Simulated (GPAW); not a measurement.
Runs of GPAW 26.7.0 on NiMoIrPdW. Symmetry: P3m1, No. 156, trigonal system. The conventional cell has a = 2.761 Å, b = 2.761 Å, c = 11.341 Å, α = 90.00°, β = 90.00°, γ = 120.00°. Ni (site symmetry 3m) has 3 W at 2.59 Å and 3 Pd at 2.68 Å and 6 Ni at 2.76 Å as nearest neighbours. Mo (site symmetry 3m) is surrounded by 3 Ir at 2.66 Å and 1 W at 2.66 Å and 6 Mo at 2.76 Å. Around Pd (site symmetry 3m) lie 3 Ni at 2.68 Å and 6 Pd at 2.76 Å and 3 Ir at 2.84 Å. Ir (site symmetry 3m) is surrounded by 3 Mo at 2.66 Å and 6 Ir at 2.76 Å and 3 Pd at 2.84 Å. W (site symmetry 3m) has 3 Ni at 2.59 Å and 1 Mo at 2.66 Å and 6 W at 2.76 Å as nearest neighbours. The cell was built by a generator and needn't be a form met in nature.

```tsv
task	level	potentials or basis	cell	k mesh	older calculator (legacy_gpaw)	optimizer	fmax	max steps	convergence	mesh quality	gap on the mesh (eV)	pressure (GPa)	moment (μB)	relaxed volume (Å³/atom)	largest force (eV/Å)
single point	optB88-vdW	GPAW PAW data sets (gpaw-data 1.2.1), pw	as given	6 × 6 × 2	yes	-	-	-	-	coarse	none	-	0.44	-	0.27
relaxation of cell and atoms	PBE+D3(BJ)	GPAW PAW data sets (gpaw-data 1.2.1), pw	relaxed	6 × 6 × 2	-	BFGS	0.02 eV/Å	60	density=1e-05 forces=0.0001	coarse	none	0.0	0.59	14.54	0.02
band structure	AM05	PAW data sets generated in the run's folder for this functional, pw	as given	8 × 8 × 2	-	-	-	-	-	not flagged	-	(d)	0.00	-	0.16
relaxation of cell and atoms	PBE	GPAW PAW data sets (gpaw-data 1.2.1), pw	relaxed	8 × 8 × 2	-	BFGS	0.05 eV/Å	100	density=1e-05 forces=0.0001	not flagged	none	-0.3	0.00	(b)	0.03
single point	vdW-DF-cx	GPAW PAW data sets (gpaw-data 1.2.1), pw	as given	6 × 6 × 2	-	-	-	-	-	coarse	none	-	0.49	-	0.22
band structure	TPSS	GPAW PAW data sets (gpaw-data 1.2.1), pw	as given	8 × 8 × 2	-	-	-	-	-	not flagged	-	(c)	0.00	-	(a)
electron localisation function	PBE	GPAW PAW data sets (gpaw-data 1.2.1), pw	as given	11 × 11 × 3	-	-	-	-	-	not flagged	none	-0.3	0.00	-	0.25
band structure	BLYP	PAW data sets generated in the run's folder for this functional, pw	as given	8 × 8 × 2	-	-	-	-	-	not flagged	-	10.0	0.00	-	0.45
```

Alike in all rows: spin collinear, ferromagnetic start; cutoff (eV) 600; smearing fermi-dirac 0.05 eV.

Q: Fill in the values left out.

A: (a) 0.38; (b) 14.96; (c) -5.5; (d) -10.1.

Caveats: some runs use coarse meshes; the stock nickel data set gives pressures a few GPa off other programs; the PAW data sets were made with another functional, which shifts forces and pressure a little (some runs); each step starts from the last one's moments, so a moment once lost doesn't come back (some runs); the real-space grid changes only in steps as the cell moves (some runs); pairwise dispersion overbinds metals, which lowers pressure and volume (some runs).

A k mesh can miss the band edges, and the runs leave out spin-orbit coupling on Ir, Mo, Pd, W.

A gap of «none» marks a metal or a gap under the smearing width.

Not every run made on this cell is shown here.

Cost: 8 timed runs behind this (inputs of 5 atoms) took 43 s to 18 min of wall time each (median 2 min), on 1 to 8 threads or MPI ranks of various AMD EPYC and Intel Xeon processors. Of these: PBE cell relaxation, 43 s on 8 MPI ranks; BLYP band structure, 65 s on 8 MPI ranks; AM05 band structure, 1.8 min on 8 MPI ranks; TPSS band structure, 3.1 min on 8 MPI ranks; optB88-vdW single point, 3.8 min on one thread; PBE+D3(BJ) cell relaxation, 18 min on one thread. Each time covers all that its run computed. The hosts were shared, so the times are rough.
